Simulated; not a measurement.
# Zn²⁶⁺ in [He] 2s2: an all-electron calculation

Wanted: eigenvalues, radial structure and energy terms of the zinc ion Zn26+.

Program: a radial shooting solver on a logarithmic mesh, Libxc functionals. Level of theory: scalar-relativistic Kohn-Sham, LDA (Slater exchange, Perdew-Wang correlation), spin-unpolarised, spherical densities, finite nucleus. These are calculated values, not measurements, unless marked.

## (1) The system

```
element            : zinc (Z = 30)
charge             : +26
electrons          : 4
configuration      : [He] 2s2
nuclear rms radius : 3.9283 fm
```

Outer shells as boxes (Hund's rule):

Zn²⁶⁺
```
[He] core
2s [↑↓]
```

In the logs a row gives level, spin channel, occupation and eigenvalue; Etot, Ekin, Encl (electron-nucleus), Eh (Hartree) and Exc are energies, all in hartree; err is the last residual, it the number of iterations.

## (2) The run

Settings of this run:

```text
Z 30
configuration [He] 2s2
relativity scalar-relativistic
functional lda,pw
spin unpolarised
nucleus finite rms 3.9283 fm
c 137.035999084
```

On the command line:

```bash
$ python run_ks.py task.json out
```

The same process makes all the runs of this session.

The program printed:

```text
1s      1   2.0000        -416.90697929
2s      1   2.0000         -96.22434770
Etot -1089.724927850703
Ekin 1114.6128425715847
Encl -2253.13013646724
Eh 70.62236592914104
Exc -21.829999884188787
err 2.455936765795998e-09
it 12
```

Residual by iteration: 2.2e+01, 1.5e+01, 3.6e-02, 8.0e-03, 2.5e-04, 4.4e-07, 2.0e-07, 9.7e-08, 4.9e-08, 2.4e-08, 2.5e-09, 2.5e-09.

## (3) Radial structure

Radial moments (bohr):

```tsv
level	occupation	energy (eV)	<r>	outermost maximum (interpolated)	90 % within	nodes
1s	2	-11344.6	0.05007	0.0329	0.0893	0
2s	2	-2618.4	0.2075	0.179	0.317	1
```

Radial density 4πr²ρ:

```tsv
r (bohr)	4πr²ρ (e/bohr)
0.00185	0.8307
0.00246	1.404
0.00328	2.345
0.00438	3.851
0.00584	6.186
0.00773	9.535
0.0103	14.31
0.0137	20.39
0.0183	27.08
0.0245	32.73
0.0326	34.81
0.0435	31.19
0.0580	22.33
0.0774	12.76
0.103	8.288
0.138	9.692
0.182	11.06
0.243	7.876
0.324	2.944
0.432	0.4900
0.576	0.02882
```

Electron localisation function: r (bohr), ELF and a bar.

```
  0.00168  1.00 ##############################
  0.00224  1.00 ##############################
  0.00298  1.00 ##############################
  0.00398  1.00 ##############################
  0.00530  1.00 ##############################
  0.00708  1.00 ##############################
  0.00936  1.00 ##############################
   0.0125  1.00 ##############################
   0.0167  1.00 ##############################
   0.0222  1.00 ##############################
   0.0296  1.00 ##############################
   0.0395  1.00 ##############################
   0.0527  0.98 #############################
   0.0703  0.50 ###############
   0.0938  0.05 #
    0.125  0.15 ####
    0.165  0.92 ############################
    0.221  1.00 ##############################
    0.294  1.00 ##############################
    0.393  1.00 ##############################
    0.524  1.00 ##############################
```

Slater integrals of the outer shells (eV):

```tsv
integral	shells	value
F0	2s, 2s	118.40
F0	2s, 1s	165.75
G0	2s, 1s	16.783
F0	1s, 1s	510.98
```

X-ray form factor f at sin θ/λ (1/Å): 0.05: 4.00, 0.15: 3.98, 0.25: 3.95, 0.4: 3.88, 0.6: 3.73, 1: 3.33, 1.5: 2.75.

## (4) Summary of results

| quantity | value |
| --- | --- |
| total energy | -1089.72493 hartree |
| exchange-correlation share of it | 2.00 % |
| −T/E | 1.0228 |
| highest occupied level | 2s, -2618.4 eV |
| most extended occupied level | 2s, <r> = 0.207 bohr |
| radius at density 0.001 e/bohr³ | 0.655 bohr |
| maxima of the radial density | 2 |
| ionisation energy, NIST | 2670 (semi-emp.) eV |

What this shows: 2 principal shells are occupied and 2 maxima appear in the radial density. Relativity lifts −T/E to 1.023. Minus the highest eigenvalue, 2618.4 eV, is 98 % of the tabulated ionisation energy (2670 eV). 

The run behind this took 0.02 s on one thread (processor not recorded).
